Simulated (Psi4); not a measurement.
**F2OTe (SMILES O=[Te](F)F) at B3LYP/def2-SVPD (core potential)**

Aim: the vertical ionisation energy of F2OTe at B3LYP/def2-SVPD (core potential), from 2 runs. 

Program for the calculation: Psi4 1.11.

### 1 The structure to begin with

F2OTe: 4 atoms, total charge 0, spin state singlet. As SMILES, `O=[Te](F)F`. Geometry: a GFN2-xTB relaxation, a rough one for these elements and not checked as a minimum.

Bond lengths: Te1–O2 1.729 Å, Te1–F3 1.955 Å, Te1–F4 1.955 Å. Angles: O2–Te1–F3 100.5°, O2–Te1–F4 100.6°, F3–Te1–F4 86.2°.

### 2 Energy and forces at B3LYP/def2-SVPD (core potential)

The input, calc.dat:

```
memory 1600 mb

molecule mol {
  0 1
  Te     0.117390     0.002710     0.726410
  O      1.624960    -0.029900    -0.119480
  F     -0.846830     1.349040    -0.312840
  F     -0.895510    -1.321850    -0.294100
  symmetry c1
}

set {
  basis def2-SVPD
  reference rks
  puream true
  e_convergence 1e-09
  d_convergence 1e-08
  scf_type pk
  dft_radial_points 99
  dft_spherical_points 590
}

gradient("b3lyp")
```

Started as:

```bash
$ psi4 calc.dat calc.out -n 1
```

calc.out, cut to the lines that bear on the results:

```text
[...]
    !!!  WARNING: ECP capability is in beta. Please check occupations closely.  !!!
[...]
  Running in c1 symmetry.
[...]
  Nuclear repulsion =  218.598089251091579
[...]
  Multiplicity = 1
[...]
  Nalpha       = 25
  Nbeta        = 25
[...]
   @RKS iter   2:  -539.49165470783794    2.87770e+00   2.20703e-02 DIIS/ADIIS
[...]
   @RKS iter  12:  -542.78509693806700   -1.87583e-11   1.86731e-08 DIIS
[...]
  @RKS Final Energy:  -542.78509693807086
[...]
    Number of basis functions: 104
[...]
  -Total Gradient:
     Atom            X                  Y                   Z
    ------   -----------------  -----------------  -----------------
       1        0.064853799641    -0.001339296470    -0.016924208984
       2       -0.064796512361     0.001377299234     0.028717593496
       3       -0.000097199299    -0.002948415929    -0.005829723031
       4        0.000011571395     0.002908601771    -0.005819653712
[...]
```

It took 14 s on 1 thread of Intel Xeon 6975P-C (Granite Rapids), shared host; peak memory 0.64 GiB.

### 3 The doublet cation

The input, f2ote.inp:

```
memory 1.6 GB

molecule m {
  1 2
  Te     0.22183495     0.00512116     1.37271595
  O      3.07072936    -0.05650281    -0.22578448
  F     -1.60027677     2.54931613    -0.59118192
  F     -1.69226864    -2.49793448    -0.55576845
  units bohr
  symmetry c1
  no_reorient
  no_com
}

set basis def2-SVPD
set reference uks
set puream true
set e_convergence 1e-09
set d_convergence 1e-08
set scf_type pk
set dft_radial_points 99
set dft_spherical_points 590
set maxiter 200

result, w = gradient('b3lyp', return_wfn=True)
oeprop(w, 'DIPOLE', 'MAYER_INDICES', 'QUADRUPOLE')
print_variables()
```

Started as:

```bash
$ psi4 -i f2ote.inp -o f2ote.out -n 1
```

f2ote.out, cut to the lines that bear on the results:

```text
[...]
    !!!  WARNING: ECP capability is in beta. Please check occupations closely.  !!!
[...]
  Running in c1 symmetry.
[...]
  Nuclear repulsion =  218.598089581660133
[...]
  Multiplicity = 2
[...]
  Nalpha       = 25
  Nbeta        = 24
[...]
   @UKS iter   1:  -541.99678993822351   -1.72197e+00   8.17824e-03 ADIIS/DIIS
[...]
   @UKS iter  19:  -542.34724846697509   -3.35945e-10   4.99569e-08 DIIS
[...]
   @S^2 Observed:                7.599369727E-01
[...]
```

Wall time 26 s (1 thread of Intel Xeon 6975P-C (Granite Rapids), shared host); peak memory 0.63 GiB.

### 4 Outcome

Level: B3LYP/def2-SVPD (core potential).

| quantity | value |
| --- | --- |
| singlet F2OTe: total energy | -542.78510 Eh |
| singlet F2OTe: dipole moment | 4.61 D |
| singlet F2OTe: HOMO energy | -9.44 eV |
| singlet F2OTe: LUMO energy | -3.62 eV |
| singlet F2OTe: HOMO–LUMO gap | 5.82 eV |
| singlet F2OTe: largest force on an atom | 3.645 eV/Å |
| doublet cation: total energy | -542.34725 Eh |
| doublet cation: HOMO energy (highest over α and β) | -17.68 eV |
| doublet cation: LUMO energy (lowest over α and β) | -14.47 eV |
| doublet cation: ⟨S²⟩ | 0.760 |
| doublet cation: largest force on an atom | 8.525 eV/Å |
| vertical ionisation energy (to the doublet cation) | 11.914 eV |

What this shows: The vertical ionisation energy comes to 11.91 eV (275 kcal/mol). The largest force (singlet F2OTe) is 3.65 eV/Å: the shape isn't a stationary point for this species at this level. −ε(HOMO) before ionisation, 9.44 eV, is 2.47 eV below this ionisation energy.
